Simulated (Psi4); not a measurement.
**InCNClF (SMILES N#[C][In]([F])[Cl]): MP3/def2-SVP (core potential)**

What is the energy change on altering one bond length of InCNClF at MP3/def2-SVP (core potential)? 

The calculation is run with Psi4 1.11.

3 further runs of the same task are left out: 2 that didn't finish, 1 set aside as unsound or not needed.

## Step 1: The molecule

InCNClF has 5 atoms, charge 0, and is taken as a singlet. SMILES: `N#[C][In]([F])[Cl]`. The coordinates come from a PBE0-D4/def2-TZVP relaxation.

Bond lengths: N1–C2 1.152 Å, C2–In3 2.082 Å, In3–F4 1.924 Å, In3–Cl5 2.280 Å. Angles: N1–C2–In3 178.9°, C2–In3–F4 118.2°, C2–In3–Cl5 125.8°, F4–In3–Cl5 115.9°.

## Step 2: The energy at MP3/def2-SVP (core potential)

File job.inp:

```
memory 2200 MB

molecule {
  0 1
  N     -1.392600     1.451400     1.648800
  C     -0.781900     0.784400     0.934900
  In     0.330400    -0.389600    -0.376400
  F      0.434400    -2.280900    -0.039700
  Cl     1.459700     0.361000    -2.209100
  symmetry c1
}

set {
  basis def2-SVP
  reference rhf
  puream true
  e_convergence 1e-09
  d_convergence 1e-08
  scf_type pk
  num_frozen_docc 12
  mp_type conv
}

energy('mp3')
```

The run is started by

```sh
$ psi4 job.inp job.out -n 1
```

job.out:

```text
[...]
    !!!  WARNING: ECP capability is in beta. Please check occupations closely.  !!!
[...]
  Running in c1 symmetry.
[...]
  Nuclear repulsion =  275.341192797407359
[...]
  Multiplicity = 1
[...]
  Nalpha       = 30
  Nbeta        = 30
[...]
    Number of basis functions: 86
[...]
   @RHF iter   1:  -840.11669185893243   -2.25286e+00   5.78213e-03 DIIS/ADIIS
[...]
   @RHF iter  14:  -840.23190408194660   -2.27374e-13   3.96480e-09 DIIS
[...]
    Orbital Energies [Eh]
    ---------------------
    Doubly Occupied:
       1A   -104.812684     2A    -26.242509     3A    -15.609496
       4A    -11.287900     5A    -10.575030     6A     -8.049513
       7A     -8.047005     8A     -8.046838     9A     -5.483933
      10A     -3.746343    11A     -3.740431    12A     -3.738267
      13A     -1.494926    14A     -1.231241    15A     -1.158172
      16A     -1.134683    17A     -1.130755    18A     -1.128942
      19A     -1.122832    20A     -1.066184    21A     -0.703500
      22A     -0.625223    23A     -0.607135    24A     -0.606041
      25A     -0.569422    26A     -0.527298    27A     -0.505397
      28A     -0.501459    29A     -0.488694    30A     -0.484954
[...]
  @RHF Final Energy:  -840.23190408194660
   => Energetics <=
    Nuclear Repulsion Energy =            275.3411927974073592
    One-Electron Energy =               -1782.2125825337495826
    Two-Electron Energy =                 666.6394856543956848
    Total Energy =                       -840.2319040819465954
[...]
 Multipole Moments:
 ------------------------------------------------------------------------------------
     Multipole            Electronic (a.u.)      Nuclear  (a.u.)        Total (a.u.)
 ------------------------------------------------------------------------------------
 L = 1.  Multiply by 2.5417464519 to convert [e a0] to [Debye]
 Dipole X            :         -0.0134342            0.3220593            0.3086251
 Dipole Y            :        -11.9457448           12.0493539            0.1036091
 Dipole Z            :          3.1076230           -3.5816097           -0.4739868
 Magnitude           :                                                    0.5750198
[...]
	SCS-MP2 Total Energy (a.u.)        :  -840.87684218329002
	SOS-MP2 Total Energy (a.u.)        :  -840.86382978878271
[...]
	SOS-PI-MP2 Total Energy (a.u.)     :  -840.91243945853932
[...]
	MP2 Total Energy (a.u.)            :  -840.90286697230465
[...]
	SCS-MP3 Total Energy (a.u.)        :  -840.87810178016912
[...]
	MP3 Total Energy (a.u.)            :  -840.90790535982092
[...]
```

Wall time 5.1 s (1 thread of Intel Xeon 6975P-C (Granite Rapids), shared host); peak memory 0.5 GiB.

## Step 3: The distorted shape, same level

File cclfinn.in:

```
memory 2200 mb

molecule m {
  N     -2.97782854     3.12086002     3.52047851
  C     -1.47757686     1.48230117     1.76670495
  In     0.62436551    -0.73623730    -0.71129291
  F      0.82089703    -4.31027632    -0.07502213
  Cl     2.75843322     0.68219113    -4.17459398
  units au
  symmetry c1
  no_reorient
  no_com
}

set basis def2-SVP
set puream true
set e_convergence 1e-09
set d_convergence 1e-08
set scf_type pk
set num_frozen_docc 12
set mp_type conv

e_tot = energy("mp3")
```

The run is started by

```sh
$ psi4 cclfinn.in cclfinn.out -n 1
```

cclfinn.out:

```text
[...]
    !!!  WARNING: ECP capability is in beta. Please check occupations closely.  !!!
[...]
  Running in c1 symmetry.
[...]
  Nuclear repulsion =  267.285799175865293
[...]
  Multiplicity = 1
[...]
  Nalpha       = 30
  Nbeta        = 30
[...]
    Number of basis functions: 86
[...]
   @RHF iter   1:  -839.94657973928247   -2.60473e+00   5.40968e-03 ADIIS/DIIS
[...]
   @RHF iter  22:  -840.04854537764641   -2.00089e-11   5.74966e-09 DIIS
[...]
    Orbital Energies [Eh]
    ---------------------
    Doubly Occupied:
       1A   -104.815361     2A    -26.245382     3A    -15.699124
       4A    -11.377185     5A    -10.577652     6A     -8.052143
       7A     -8.049591     8A     -8.049436     9A     -5.488476
      10A     -3.750501    11A     -3.745371    12A     -3.743005
      13A     -1.497477    14A     -1.162096    15A     -1.144230
      16A     -1.135071    17A     -1.133425    18A     -1.127273
      19A     -1.087145    20A     -1.069070    21A     -0.752248
      22A     -0.634793    23A     -0.610710    24A     -0.608685
      25A     -0.555334    26A     -0.519824    27A     -0.492461
      28A     -0.486820    29A     -0.429520    30A     -0.419343
[...]
  @RHF Final Energy:  -840.04854537764641
   => Energetics <=
    Nuclear Repulsion Energy =            267.2857991758652929
    One-Electron Energy =               -1765.7511849792635985
    Two-Electron Energy =                 658.4168404257518432
    Total Energy =                       -840.0485453776464055
[...]
 Multipole Moments:
 ------------------------------------------------------------------------------------
     Multipole            Electronic (a.u.)      Nuclear  (a.u.)        Total (a.u.)
 ------------------------------------------------------------------------------------
 L = 1.  Multiply by 2.5417464519 to convert [e a0] to [Debye]
 Dipole X            :        -37.3390449           37.6828528            0.3438079
 Dipole Y            :         11.9878478          -11.9163938            0.0714540
 Dipole Z            :         50.8201159          -51.3368687           -0.5167528
 Magnitude           :                                                    0.6247744
[...]
	SCS-MP2 Total Energy (a.u.)        :  -840.77570498263299
	SOS-MP2 Total Energy (a.u.)        :  -840.75971834559743
[...]
	SOS-PI-MP2 Total Energy (a.u.)     :  -840.81442395851684
[...]
	MP2 Total Energy (a.u.)            :  -840.80767825670387
[...]
	SCS-MP3 Total Energy (a.u.)        :  -840.76247587688999
[...]
	MP3 Total Energy (a.u.)            :  -840.75476183373212
[...]
```

Wall time 5.4 s (1 thread of Intel Xeon 6975P-C (Granite Rapids), shared host); peak memory 0.5 GiB.

## Step 4: What came out

Level: MP3/def2-SVP (core potential), 12 core orbitals frozen.

| quantity | value |
| --- | --- |
| first shape: total energy | -840.90791 Eh |
| first shape: HOMO energy (Hartree–Fock orbitals) | -13.20 eV |
| first shape: LUMO energy (Hartree–Fock orbitals) | 0.25 eV |
| first shape: HOMO–LUMO gap (Hartree–Fock orbitals) | 13.44 eV |
| first shape: correlation energy (12 core orbitals frozen) | -676.0 mEh |
| distorted shape: total energy | -840.75476 Eh |
| distorted shape: HOMO energy (Hartree–Fock orbitals) | -11.41 eV |
| distorted shape: LUMO energy (Hartree–Fock orbitals) | -0.23 eV |
| distorted shape: HOMO–LUMO gap (Hartree–Fock orbitals) | 11.19 eV |
| distorted shape: correlation energy (12 core orbitals frozen) | -706.2 mEh |
| energy change with the N1–C2 bond stretched from 1.152 to 1.498 Å | 4.167 eV |

What this shows: With the N1–C2 bond stretched from 1.152 to 1.498 Å the energy rises by 4.17 eV (96 kcal/mol). The first shape isn't relaxed at this level, so the change isn't measured from a minimum.
